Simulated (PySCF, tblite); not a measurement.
# C4H12O3Si: Lewis adducts, NMR shifts

Aim: compute the Lewis adducts, NMR shifts of C4H12O3Si (`CO[Si](C)(OC)OC`).

Computed with tblite 0.8.0 and PySCF 2.14.0 and routines of our own; the level stands in each step. Atoms count from 0.

### 1 The starting structure

20 atoms, charge 0, multiplicity 1; geometry from: start built from the parent or by distance geometry.

### 2 Relaxing the molecule with GFN2-xTB

What the job is given:

```
{"job": {"kind": "relax", "xc": "GFN2-xTB", "basis": "xTB"}, "charge": 0, "multiplicity": 1}
C     -2.038300    -1.364000     0.951600
O     -1.627300    -0.224000     0.189600
Si     0.037300    -0.044700    -0.047900
C      0.578700    -1.068800    -1.514100
O      0.312200     1.574500    -0.337900
C     -0.624100     2.302200    -1.147400
O      0.833300    -0.466900     1.329000
C      2.142300     0.063600     1.566100
H     -1.705500    -1.309100     1.995800
H     -3.158500    -1.357200     0.968300
H     -1.731700    -2.301200     0.491600
H      0.403300    -2.152100    -1.292700
H      0.022400    -0.815700    -2.386100
H      1.656100    -0.941900    -1.694500
H     -0.749900     1.866800    -2.127200
H     -1.586800     2.395100    -0.610600
H     -0.216600     3.320500    -1.280200
H      2.524200    -0.407000     2.473000
H      2.810900    -0.191200     0.749300
H      2.107600     1.142600     1.718200
```

Run with:

```console
> OMP_NUM_THREADS=1 python redox_run.py task.json out
```

One launch serves the whole session: the jobs run in the order shown.

Output:

```text
step      E/eV     max force
  0    -781.34680    1.806
  1    -781.51762    1.032
  2    -781.56837    0.473
  3    -781.59155    0.375
  4    -781.60247    0.232
  5    -781.61117    0.247
  6    -781.61884    0.263
  7    -781.62591    0.199
  8    -781.63262    0.194
  9    -781.63864    0.169
 10    -781.64332    0.135
 11    -781.64690    0.152
 12    -781.65007    0.158
 13    -781.65322    0.130
 14    -781.65635    0.123
 15    -781.65944    0.179
 16    -781.66220    0.157
 17    -781.66415    0.096
 18    -781.66538    0.084
 19    -781.66636    0.077
 20    -781.66742    0.084
 21    -781.66841    0.073
 22    -781.66904    0.047
 23    -781.66939    0.045
 24    -781.66969    0.044
 25    -781.67002    0.037
 26    -781.67029    0.030
 27    -781.67045    0.023
 28    -781.67057    0.027
 29    -781.67076    0.035
 30    -781.67116    0.052
 31    -781.67194    0.080
 32    -781.67327    0.114
 33    -781.67500    0.134
 34    -781.67700    0.140
 35    -781.68003    0.180
 36    -781.68342    0.159
 37    -781.68615    0.125
 38    -781.68833    0.079
 39    -781.68946    0.165
 40    -781.69134    0.069
 41    -781.69250    0.050
 42    -781.69329    0.056
 43    -781.69357    0.043
 44    -781.69379    0.036
 45    -781.69404    0.034
 46    -781.69418    0.032
 47    -781.69439    0.032
 48    -781.69461    0.034
 49    -781.69489    0.037
 50    -781.69521    0.038
 51    -781.69550    0.032
 52    -781.69572    0.028
 53    -781.69585    0.028
 54    -781.69595    0.020
 55    -781.69605    0.022
 56    -781.69614    0.028
 57    -781.69624    0.035
 58    -781.69638    0.041
 59    -781.69662    0.048
 60    -781.69704    0.049
 61    -781.69769    0.065
 62    -781.69841    0.069
 63    -781.69908    0.055
 64    -781.69967    0.044
 65    -781.70017    0.051
 66    -781.70012    0.106
 67    -781.70091    0.054
 68    -781.70130    0.047
 69    -781.70216    0.023
 70    -781.70223    0.021
 71    -781.70231    0.022
 72    -781.70237    0.020
 73    -781.70242    0.015
 74    -781.70245    0.011
 75    -781.70246    0.009
```

Relaxation path: (not every step is listed)

| step | energy from step 0 (eV) | largest force (eV/Å) |
| --- | --- | --- |
| 0 | 0.0000 | 1.8056 |
| 1 | -0.1708 | 1.0320 |
| 2 | -0.2216 | 0.4734 |
| 3 | -0.2447 | 0.3749 |
| 4 | -0.2557 | 0.2317 |
| 5 | -0.2644 | 0.2474 |
| 6 | -0.2720 | 0.2626 |
| 7 | -0.2791 | 0.1994 |
| 8 | -0.2858 | 0.1940 |
| 14 | -0.3095 | 0.1226 |
| 20 | -0.3206 | 0.0838 |
| 26 | -0.3235 | 0.0299 |
| 32 | -0.3265 | 0.1143 |
| 38 | -0.3415 | 0.0786 |
| 44 | -0.3470 | 0.0360 |
| 50 | -0.3484 | 0.0381 |
| 56 | -0.3493 | 0.0279 |
| 62 | -0.3516 | 0.0689 |
| 68 | -0.3545 | 0.0471 |
| 70 | -0.3554 | 0.0209 |
| 71 | -0.3555 | 0.0222 |
| 72 | -0.3556 | 0.0203 |
| 73 | -0.3556 | 0.0149 |
| 74 | -0.3556 | 0.0112 |
| 75 | -0.3557 | 0.0094 |

Distances of close pairs at the start and the end, largest changes first:

| bond | before (Å) | after (Å) | change (Å) |
| --- | --- | --- | --- |
| O1–Si2 | 1.691 | 1.625 | -0.066 |
| Si2–O4 | 1.668 | 1.625 | -0.043 |
| Si2–C3 | 1.869 | 1.910 | +0.042 |
| O4–C5 | 1.436 | 1.401 | -0.035 |
| C3–H11 | 1.120 | 1.087 | -0.033 |
| O6–C7 | 1.432 | 1.401 | -0.032 |
| C0–O1 | 1.431 | 1.401 | -0.031 |
| C0–H9 | 1.120 | 1.090 | -0.030 |

The final coordinates are the input of the step that follows.

### 3 Harmonic vibrations with GFN2-xTB

What the job is given:

```
{"job": {"kind": "ir", "xc": "GFN2-xTB", "basis": "xTB"}, "charge": 0, "multiplicity": 1}
C     -2.108477    -1.442527     0.951356
O     -1.562150    -0.260194     0.436551
Si    -0.014227     0.030349     0.037708
C      0.552716    -1.039468    -1.439781
O      0.098176     1.619671    -0.280111
C     -0.627407     2.364660    -1.218439
O      0.873128    -0.248140     1.369726
C      2.229756     0.029255     1.579700
H     -1.537046    -1.786827     1.814133
H     -3.134177    -1.229203     1.253434
H     -2.110861    -2.226359     0.190190
H      0.627456    -2.089805    -1.170625
H     -0.141290    -0.968058    -2.273029
H      1.527819    -0.729681    -1.805617
H     -0.324549     2.099794    -2.234364
H     -1.697638     2.185517    -1.108665
H     -0.413737     3.419064    -1.040247
H      2.441519    -0.135668     2.636767
H      2.854249    -0.634568     0.976965
H      2.456443     1.063546     1.318278
```

Output:

```text
mode    cm-1     km/mol
  1      56.2      2.78
  2      56.7      2.80
  3      73.7      9.64
  4      87.0      0.31
  5      97.2      0.04
  6      99.5      0.02
  7     103.6      0.03
  8     123.0      1.37
  9     123.2      1.37
 10     208.2      0.08
 11     216.9      4.46
 12     217.6      4.49
 13     311.8     77.57
 14     352.9     22.96
 15     353.4     22.85
 16     626.0      5.46
 17     771.9     17.84
 18     772.4     17.35
 19     783.6    205.36
 20     849.8    204.68
 21     849.8    204.37
 22    1130.4     48.86
 23    1130.5     49.15
 24    1132.1      0.80
 25    1135.4    230.46
 26    1136.0    227.38
 27    1141.5      0.51
 28    1153.4    122.81
 29    1153.5    125.83
 30    1162.8     32.67
 31    1385.1     30.39
 32    1405.4      0.21
 33    1408.8      0.82
 34    1408.8      0.85
 35    1475.9      2.55
 36    1476.1      2.53
 37    1477.1      5.49
 38    1484.7      4.89
 39    1484.8      2.88
 40    1484.9      1.86
 41    1495.4      0.20
 42    1495.7      0.21
 43    2945.5     19.93
 44    2945.9     26.65
 45    2947.2     82.99
 46    2974.4      1.05
 47    2975.2     45.87
 48    2975.3     49.29
 49    2984.5     31.67
 50    2985.6     29.65
 51    2987.2     27.71
 52    3035.2     37.68
 53    3036.5     36.85
 54    3042.6      6.28
ZPE 423.045  H(298)-E 460.026  G(298)-E 324.811 kJ/mol  S 453.51 J/(mol K)
```

Which atoms move in the most intense modes:

| cm⁻¹ | km/mol | atoms |
| --- | --- | --- |
| 784 | 205.4 | Si2 47 %, C3 22 % |
| 850 | 204.7 | Si2 30 %, H12 21 %, H13 16 %, C3 10 % |
| 850 | 204.4 | Si2 30 %, H11 24 %, H13 11 %, C3 10 % |
| 1135 | 230.5 | O4 20 %, C5 17 %, O1 16 %, C0 13 % |
| 1136 | 227.4 | O6 23 %, C7 18 % |
| 1153 | 122.8 | H16 19 %, H9 14 %, O4 14 %, C5 11 % |
| 1154 | 125.8 | H17 22 %, O6 14 %, C7 12 % |
| 2947 | 83.0 | H10 58 %, H14 16 %, H18 16 % |

### 4 Optimising the geometry at PBE0-D3(BJ)/ma-def2-SVP

Settings changed since step 3:

```diff
@@ -1,2 +1,2 @@
-{"job": {"kind": "ir", "xc": "GFN2-xTB", "basis": "xTB"}, "charge": 0, "multiplicity": 1}
+{"job": {"xc": "PBE0", "basis": "ma-def2-SVP", "d3": "d3bj", "grid": 1, "kind": "geom"}, "charge": 0, "multiplicity": 1}
 C     -2.108477    -1.442527     0.951356
```

Output:

```text
step   0  E = -674.01373095  max force = 0.022514
step   1  E = -674.01783763  max force = 0.002315
step   2  E = -674.01797335  max force = 0.000597
step   3  E = -674.01805565  max force = 0.000793
step   4  E = -674.01812200  max force = 0.001012
step   5  E = -674.01815026  max force = 0.000482
step   6  E = -674.01816580  max force = 0.000290
step   7  E = -674.01817316  max force = 0.000439
optimisation converged
```

Wall time 2.3 min (1 thread of Arm Neoverse V2, shared host); peak memory 0.92 GiB.

The steps of the relaxation:

| step | energy from step 0 (eV) | largest force component (eV/Å) |
| --- | --- | --- |
| 0 | 0.0000 | 1.1577 |
| 1 | -0.1117 | 0.1190 |
| 2 | -0.1154 | 0.0307 |
| 3 | -0.1177 | 0.0408 |
| 4 | -0.1195 | 0.0520 |
| 5 | -0.1203 | 0.0248 |
| 6 | -0.1207 | 0.0149 |
| 7 | -0.1209 | 0.0226 |

Distances of close pairs at the start and the end, largest changes first:

| bond | before (Å) | after (Å) | change (Å) |
| --- | --- | --- | --- |
| Si2–C3 | 1.910 | 1.860 | -0.050 |
| O1–Si2 | 1.625 | 1.654 | +0.029 |
| Si2–O6 | 1.625 | 1.654 | +0.029 |
| Si2–O4 | 1.625 | 1.654 | +0.029 |
| C3–H13 | 1.087 | 1.101 | +0.015 |
| C3–H12 | 1.087 | 1.101 | +0.014 |
| C3–H11 | 1.087 | 1.101 | +0.014 |
| C0–H10 | 1.093 | 1.106 | +0.013 |

The end geometry stands in the next job.

| at the end point | value |
| --- | --- |
| rotational constants (GHz, main isotopes) | 1.583, 1.577, 1.089 |
| dipole moment (D) | 1.62 |

### 5 Single point (C₄H₁₂O₃Si): wB97X-D3(BJ)/ma-def2-SVP

Geometry: PBE0-D3(BJ)/ma-def2-SVP.

What the job is given:

```
{"job": {"kind": "sp", "xc": "wB97X", "basis": "ma-def2-SVP", "d3": "d3bj", "grid": 2}, "charge": 0, "multiplicity": 1}
C     -2.085043    -1.391455     1.090667
O     -1.577847    -0.251639     0.453307
Si    -0.005789     0.018049     0.016338
C      0.520895    -1.113391    -1.363373
O      0.122033     1.607091    -0.422889
C     -0.678416     2.287727    -1.349685
O      0.928920    -0.203552     1.362307
C      2.282789     0.127244     1.504715
H     -1.573555    -1.580298     2.050231
H     -3.155226    -1.233318     1.292781
H     -1.987865    -2.294139     0.459510
H      0.348137    -2.168446    -1.099584
H     -0.041099    -0.899823    -2.286000
H      1.592443    -0.992593    -1.586538
H     -0.540441     1.900007    -2.375925
H     -1.748818     2.216219    -1.090586
H     -0.390849     3.350042    -1.347514
H      2.600315    -0.127629     2.527172
H      2.922054    -0.435940     0.799838
H      2.454811     1.205628     1.344958
```

Output:

```text
coarse grid: 16672 points
cycle   1  E = -674.4335149846  dE =  9.694e-01  |g| = 9.431e-01  |ddm| = 4.612e+00
cycle   2  E = -674.4353293789  dE = -1.814e-03  |g| = 9.908e-01  |ddm| = 2.196e+00
cycle   3  E = -674.6091883411  dE = -1.739e-01  |g| = 5.540e-02  |ddm| = 9.829e-01
cycle   4  E = -674.6099518610  dE = -7.635e-04  |g| = 2.070e-02  |ddm| = 1.160e-01
cycle   5  E = -674.6100676275  dE = -1.158e-04  |g| = 5.035e-03  |ddm| = 3.557e-02
cycle   6  E = -674.6100748823  dE = -7.255e-06  |g| = 7.308e-04  |ddm| = 1.235e-02
final grid: 154848 points
cycle   7  E = -674.7242505416  dE = -2.912e-05  |g| = 8.498e-03  |ddm| = 4.009e-02
cycle   8  E = -674.7242492135  dE =  1.328e-06  |g| = 9.268e-03  |ddm| = 1.456e-02
cycle   9  E = -674.7242642200  dE = -1.501e-05  |g| = 3.048e-04  |ddm| = 7.791e-03
cycle  10  E = -674.7242642449  dE = -2.486e-08  |g| = 1.591e-04  |ddm| = 9.696e-04
cycle  11  E = -674.7242642518  dE = -6.909e-09  |g| = 1.972e-05  |ddm| = 4.294e-04
converged SCF energy = -674.7242642518
```

Wall time 13 s (1 thread of Arm Neoverse V2, shared host); peak memory 1 GiB.

### 6 Geometry optimisation with GFN2-xTB

This step treats C4H13O3Si−, `CO[SiH-](C)(OC)OC`.

What the job is given:

```
{"job": {"kind": "relax", "xc": "GFN2-xTB", "basis": "xTB"}, "charge": -1, "multiplicity": 1}
C     -2.068800    -1.397600     1.085400
O     -1.588600    -0.243000     0.430300
Si     0.011700     0.010400     0.019500
C      0.518400    -1.098800    -1.384000
O      0.118800     1.603300    -0.411600
C     -0.689400     2.286000    -1.358500
O      0.929300    -0.197700     1.351300
C      2.294200     0.136300     1.509700
H     -1.564500    -1.587100     2.049000
H     -3.164600    -1.236000     1.298100
H     -1.994800    -2.298100     0.452600
H      0.339700    -2.175200    -1.099700
H     -0.052300    -0.897500    -2.269400
H      1.599900    -0.994500    -1.595400
H     -0.547900     1.916900    -2.375400
H     -1.755200     2.218100    -1.069600
H     -0.389600     3.356200    -1.344500
H      2.596800    -0.139100     2.523700
H      2.920000    -0.430100     0.808200
H      2.464100     1.208500     1.353800
H     -1.048800     0.163500    -1.057700
```

Output:

```text
step      E/eV     max force
  0    -796.00566    6.094
  1    -797.28690    2.916
  2    -797.97170    1.877
  3    -798.34646    1.175
  4    -798.57052    1.269
  5    -798.75165    1.042
  6    -798.89585    0.769
  7    -799.00173    0.581
  8    -799.08272    0.544
  9    -799.15036    0.554
 10    -799.21405    0.535
 11    -799.26472    0.488
 12    -799.29984    0.422
 13    -799.32587    0.421
 14    -799.34845    0.326
 15    -799.36970    0.365
 16    -799.38537    0.274
 17    -799.39501    0.164
 18    -799.40122    0.183
 19    -799.40776    0.265
 20    -799.41498    0.280
 21    -799.42096    0.201
 22    -799.42538    0.160
 23    -799.42974    0.142
 24    -799.43433    0.178
 25    -799.43864    0.181
 26    -799.44258    0.124
 27    -799.44627    0.140
 28    -799.45061    0.190
 29    -799.45685    0.234
 30    -799.46464    0.216
 31    -799.47263    0.250
 32    -799.47998    0.200
 33    -799.48562    0.192
 34    -799.48975    0.157
 35    -799.49258    0.106
 36    -799.49429    0.079
 37    -799.49603    0.101
 38    -799.49962    0.170
 39    -799.50096    0.507
 40    -799.51138    0.302
 41    -799.51853    0.296
 42    -799.47907    1.270
 43    -799.54447    0.243
 44    -799.55288    0.215
 45    -799.56415    0.262
 46    -799.56950    0.199
 47    -799.57436    0.124
 48    -799.57821    0.110
 49    -799.58072    0.099
 50    -799.58337    0.108
 51    -799.58564    0.137
 52    -799.58834    0.153
 53    -799.59166    0.150
 54    -799.59641    0.169
 55    -799.60232    0.183
 56    -799.60867    0.156
 57    -799.61438    0.140
 58    -799.61896    0.143
 59    -799.62273    0.152
 60    -799.62635    0.144
 61    -799.62989    0.127
 62    -799.63279    0.109
 63    -799.63473    0.092
 64    -799.63571    0.114
 65    -799.63730    0.072
 66    -799.63865    0.066
 67    -799.64000    0.072
 68    -799.64136    0.075
 69    -799.64298    0.091
 70    -799.64480    0.089
 71    -799.64696    0.075
 72    -799.64890    0.086
 73    -799.65087    0.101
 74    -799.65319    0.112
 75    -799.65586    0.102
 76    -799.65839    0.110
 77    -799.66039    0.125
 78    -799.66191    0.105
 79    -799.66311    0.079
 80    -799.66434    0.070
 81    -799.66550    0.085
 82    -799.66655    0.098
 83    -799.66772    0.094
 84    -799.66934    0.104
 85    -799.67162    0.118
 86    -799.67456    0.139
 87    -799.67756    0.149
 88    -799.68124    0.146
 89    -799.68624    0.186
 90    -799.69326    0.201
 91    -799.69807    0.313
 92    -799.70375    0.142
 93    -799.70729    0.121
 94    -799.71037    0.175
 95    -799.71204    0.105
 96    -799.71379    0.073
 97    -799.71557    0.071
 98    -799.71658    0.099
 99    -799.71760    0.069
100    -799.71870    0.073
101    -799.71970    0.072
102    -799.72114    0.084
103    -799.72287    0.104
104    -799.72513    0.118
105    -799.72769    0.116
106    -799.73029    0.091
107    -799.73224    0.077
108    -799.73349    0.073
109    -799.73453    0.059
110    -799.73569    0.079
111    -799.73694    0.078
112    -799.73840    0.129
113    -799.74037    0.123
114    -799.74293    0.141
115    -799.74588    0.141
116    -799.74885    0.123
117    -799.75037    0.062
118    -799.75070    0.127
119    -799.75129    0.057
120    -799.75173    0.044
121    -799.75243    0.051
122    -799.75308    0.068
123    -799.75365    0.067
124    -799.75429    0.050
125    -799.75494    0.047
126    -799.75560    0.048
127    -799.75599    0.059
128    -799.75639    0.057
129    -799.75668    0.048
130    -799.75720    0.050
131    -799.75751    0.046
132    -799.75831    0.067
133    -799.75926    0.081
134    -799.76012    0.111
135    -799.76135    0.096
136    -799.76221    0.064
137    -799.76321    0.063
138    -799.76403    0.085
139    -799.76514    0.067
140    -799.76591    0.126
141    -799.76659    0.132
142    -799.76764    0.075
143    -799.76885    0.064
144    -799.77080    0.072
145    -799.77254    0.085
146    -799.77411    0.110
147    -799.77577    0.141
148    -799.77810    0.108
149    -799.78112    0.107
150    -799.78479    0.096
151    -799.78711    0.080
152    -799.78876    0.069
153    -799.79007    0.067
154    -799.79085    0.094
155    -799.79131    0.115
156    -799.79221    0.047
157    -799.79262    0.037
158    -799.79306    0.030
159    -799.79325    0.032
160    -799.79343    0.033
161    -799.79358    0.026
162    -799.79372    0.024
163    -799.79388    0.022
164    -799.79407    0.029
165    -799.79434    0.036
166    -799.79477    0.043
167    -799.79543    0.064
168    -799.79632    0.076
169    -799.79715    0.067
170    -799.79771    0.049
171    -799.79802    0.051
172    -799.79831    0.039
173    -799.79859    0.034
174    -799.79907    0.042
175    -799.79934    0.043
176    -799.79960    0.034
177    -799.79976    0.027
178    -799.79989    0.024
179    -799.80001    0.022
180    -799.80008    0.020
181    -799.80014    0.022
182    -799.80022    0.023
183    -799.80033    0.027
184    -799.80047    0.029
185    -799.80063    0.031
186    -799.80081    0.037
187    -799.80105    0.041
188    -799.80134    0.039
189    -799.80163    0.031
190    -799.80182    0.030
191    -799.80192    0.021
192    -799.80199    0.044
193    -799.80210    0.029
194    -799.80225    0.014
195    -799.80233    0.017
196    -799.80242    0.016
197    -799.80248    0.020
198    -799.80252    0.021
199    -799.80257    0.020
200    -799.80261    0.017
201    -799.80266    0.016
202    -799.80273    0.019
203    -799.80283    0.018
204    -799.80294    0.019
205    -799.80305    0.023
206    -799.80316    0.025
207    -799.80328    0.019
208    -799.80339    0.018
209    -799.80345    0.023
210    -799.80349    0.011
211    -799.80351    0.009
```

The steps of the relaxation: (not every step is listed)

| step | energy from step 0 (eV) | largest force (eV/Å) |
| --- | --- | --- |
| 0 | 0.0000 | 6.0939 |
| 1 | -1.2812 | 2.9158 |
| 2 | -1.9660 | 1.8770 |
| 3 | -2.3408 | 1.1750 |
| 4 | -2.5649 | 1.2689 |
| 5 | -2.7460 | 1.0418 |
| 6 | -2.8902 | 0.7688 |
| 7 | -2.9961 | 0.5808 |
| 8 | -3.0771 | 0.5436 |
| 27 | -3.4406 | 0.1396 |
| 46 | -3.5638 | 0.1987 |
| 65 | -3.6316 | 0.0716 |
| 84 | -3.6637 | 0.1042 |
| 103 | -3.7172 | 0.1042 |
| 122 | -3.7474 | 0.0680 |
| 141 | -3.7609 | 0.1320 |
| 160 | -3.7878 | 0.0326 |
| 179 | -3.7944 | 0.0216 |
| 198 | -3.7969 | 0.0208 |
| 206 | -3.7975 | 0.0245 |
| 207 | -3.7976 | 0.0193 |
| 208 | -3.7977 | 0.0177 |
| 209 | -3.7978 | 0.0228 |
| 210 | -3.7978 | 0.0108 |
| 211 | -3.7978 | 0.0094 |

Distances of close pairs at the start and the end, largest changes first:

| bond | before (Å) | after (Å) | change (Å) |
| --- | --- | --- | --- |
| Si2–O6 | 1.631 | 1.749 | +0.119 |
| Si2–C3 | 1.859 | 1.942 | +0.083 |
| Si2–O4 | 1.654 | 1.715 | +0.061 |
| O4–C5 | 1.420 | 1.366 | -0.053 |
| Si2–H20 | 1.519 | 1.564 | +0.045 |
| C3–H11 | 1.128 | 1.088 | -0.040 |
| O6–C7 | 1.414 | 1.378 | -0.036 |
| C0–O1 | 1.412 | 1.378 | -0.033 |

The end geometry stands in the next job.

### 7 Harmonic vibrations with GFN2-xTB

What the job is given:

```
{"job": {"kind": "ir", "xc": "GFN2-xTB", "basis": "xTB"}, "charge": -1, "multiplicity": 1}
C     -1.850869    -1.553284     1.520947
O     -1.899292    -0.726012     0.419405
Si    -0.567702     0.012318    -0.300120
C      0.464805    -1.068391    -1.539954
O     -0.005553     1.630797    -0.232220
C     -0.116793     2.495355    -1.284590
O      0.413604    -0.347395     1.102777
C      1.734105     0.010157     1.269103
H     -1.512703    -1.017919     2.413513
H     -2.858616    -1.952527     1.703861
H     -1.164488    -2.391828     1.358425
H      0.922868    -1.925103    -1.050958
H     -0.138147    -1.442922    -2.361445
H      1.265267    -0.471693    -1.971974
H      0.772333     2.440807    -1.934930
H     -0.994079     2.256916    -1.904353
H     -0.208825     3.525905    -0.914283
H      2.020314    -0.163309     2.317750
H      2.402619    -0.588438     0.628572
H      1.901832     1.066580     1.029393
H     -1.652304     0.414672    -1.352998
```

Output:

```text
mode    cm-1     km/mol
  1      45.6      2.03
  2      48.8      3.13
  3      70.4      1.70
  4      87.5      0.51
  5     113.1      2.05
  6     125.1      3.13
  7     131.9      1.77
  8     153.1      1.36
  9     179.0      2.85
 10     197.4      3.47
 11     232.5      2.65
 12     309.5     13.97
 13     314.2      2.49
 14     366.4      8.94
 15     438.1      9.42
 16     497.6     61.96
 17     572.6    188.71
 18     656.3    219.00
 19     697.0    148.04
 20     786.1    166.73
 21     816.0    174.53
 22     878.8    205.38
 23    1055.8    403.40
 24    1097.9     94.43
 25    1115.6    146.95
 26    1137.4     98.04
 27    1143.7      0.68
 28    1146.0      7.34
 29    1157.8      8.27
 30    1164.1     13.61
 31    1167.2     14.65
 32    1170.1     15.62
 33    1365.4      4.51
 34    1407.4      3.16
 35    1411.0     14.07
 36    1415.4      3.84
 37    1487.5      2.35
 38    1494.9     16.11
 39    1496.4     12.86
 40    1511.5      8.95
 41    1513.8      2.23
 42    1514.5     31.89
 43    1530.2    576.44
 44    1539.9      0.33
 45    1542.8      4.05
 46    2795.6     98.08
 47    2804.3    153.14
 48    2834.8     92.77
 49    2844.7    137.26
 50    2851.8    161.79
 51    2869.9    154.57
 52    2882.2     84.01
 53    2901.1     79.72
 54    2918.5     85.40
 55    3003.5    133.75
 56    3008.7     95.94
 57    3030.6     73.67
ZPE 436.931  H(298)-E 473.616  G(298)-E 337.361 kJ/mol  S 457.00 J/(mol K)
```

Which atoms move in the most intense modes:

| cm⁻¹ | km/mol | atoms |
| --- | --- | --- |
| 573 | 188.7 | Si2 33 %, O6 28 %, O4 12 % |
| 656 | 219.0 | Si2 40 %, O4 16 %, C3 13 %, H13 13 % |
| 786 | 166.7 | H13 31 %, H11 23 %, Si2 15 %, C3 13 % |
| 816 | 174.5 | H12 38 %, H11 17 %, H20 13 %, C3 12 % |
| 879 | 205.4 | H20 70 % |
| 1056 | 403.4 | H20 78 % |
| 1530 | 576.4 | H20 85 % |
| 2852 | 161.8 | H9 86 % |

[end of part 1 of 4]
